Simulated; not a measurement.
Predict the output of the script below (the Python package of the program (0.2.0)).

`cahg.py`:
```python
"""Cutting and solving a surface of CaHg."""

from dataclasses import dataclass
import warnings

import dft as az
from ase import Atoms
from ase.build import surface
import numpy as np


@dataclass(frozen=True)
class Settings:
    functional: str = "lda"
    filling: str = "fermi_dirac"


cfg = Settings()


def main() -> None:
    warnings.simplefilter("ignore", az.DeckWarning)

    atoms = Atoms(
        ["Ca", "Hg"],
        scaled_positions=[
            [0.0, 0.0, 0.0],
            [0.5, 0.5, 0.5],
        ],
        cell=[
            [3.754655, 0.0, 0.0],
            [0.0, 3.754655, 0.0],
            [0.0, 0.0, 3.754655],
        ],
        pbc=True,
    )
    # Miller indices count the vectors of the cell as typed
    slab = surface(atoms, (1, 1, 1), 3, vacuum=7.0)
    slab.pbc = True

    print(slab.get_chemical_formula(), "area {:.3f} A^2, cell height {:.2f} A".format(np.linalg.norm(np.cross(slab.cell[0], slab.cell[1])), slab.cell[2, 2]))


    def common(structure):
        return (
            az.Crystal.from_ase(structure).calculation()
            .functional(cfg.functional)
            .occupations(cfg.filling, width=100 * az.meV)
        )


    calculation = (
        common(slab)
        .kpoints(4, 4, 1)
        .electric_field(axis=3, dipole_correction=True)
        .potential()
        .forces()
    )
    out = calculation.run()
    summary = out.report

    print(f"slab free energy {summary['free_energy_ev']:.4f} eV, Fermi level {summary['fermi_energy_ev']:.3f} eV")
    for key, value in summary["work_function"].items():
        if isinstance(value, float):
            print(f"{key:34s} {value:12.5f}")

    print("z (A) and force along z (eV/A)")
    for site, force in sorted(zip(out.lattice.sites, summary["forces_ev_ang"]), key=lambda pair: pair[0].position_ang[2]):
        print(f"{site.symbol:3s} {site.position_ang[2]:8.3f} {force[2]:9.4f}")


if __name__ == "__main__":
    main()
```

```console
$ python cahg.py
Ca3Hg3 area 24.417 A^2, cell height 19.42 A
RunWarning: efield: at this solve's end the planar-averaged density reaches 2.34e-5 e/Å³ inside the ramp window [0.8985, 0.1015] (bound 1e-5 e/Å³); by the running means of the window's planes the [...]
RunWarning: The output density's exchange-correlation potential varies sharply where the density is thin. Do not read a vacuum level from v_tot or v_xc, or from such a field of the output density. On [...]
slab free energy -45886.2672 eV, Fermi level 1.535 eV
ramp_position                           0.95000
ramp_width                              0.10000
amplitude_v_ang                         0.00000
dipole_field_v_ang                     -0.04237
dipole_moment_e_ang                    -0.11102
phi_plus_ev                             3.66184
phi_minus_ev                            2.83892
vacuum_level_plus_ev                    5.19712
vacuum_level_minus_ev                   4.37420
flatness_plus_ev_ang                    0.00034
flatness_minus_ev_ang                   0.00186
ramp_density_extremum_e_ang3            0.00002
ramp_density_minimum_e_ang3            -0.00000
ramp_density_bound_e_ang3               0.00001
ramp_density_effective_e_ang3           0.00002
plane_spacing_ang                       0.14385
z (A) and force along z (eV/A)
Ca     7.000    0.4671
Hg     8.084    0.1369
Ca     9.168    0.1546
Hg    10.252    0.0195
Ca    11.336   -0.0696
Hg    12.419   -0.7087
```
(Warnings from the package without file and line, shortened.)

Total energies depend on the potentials; only differences at equal settings carry meaning. A total without «per atom» is that of the cell as typed. The density doesn't vanish in the vacuum (a short gap or a low cutoff), which blurs the vacuum level. The zero of the levels is a convention of the potentials, so an absolute Fermi energy is no work function. Spin-orbit coupling, which matters for elements this heavy, is left out. The structure comes from a database of computed cells and needn't be a stable or known phase. The slab is thin and cut from the structure as given; a cut can leave two unlike or polar faces, and the surface energy is then their mean. Miller indices refer to the vectors of the cell as typed, and the lattice isn't relaxed for this functional, so relaxation and surface energy can hold strain. The script silences the warnings on its input, which a real study should read. It ran for 11 s on 1 thread of Arm Neoverse V2 (shared host), peak memory 0.62 GiB.

(Lines on the test bed's own set-up are left out of the output.)
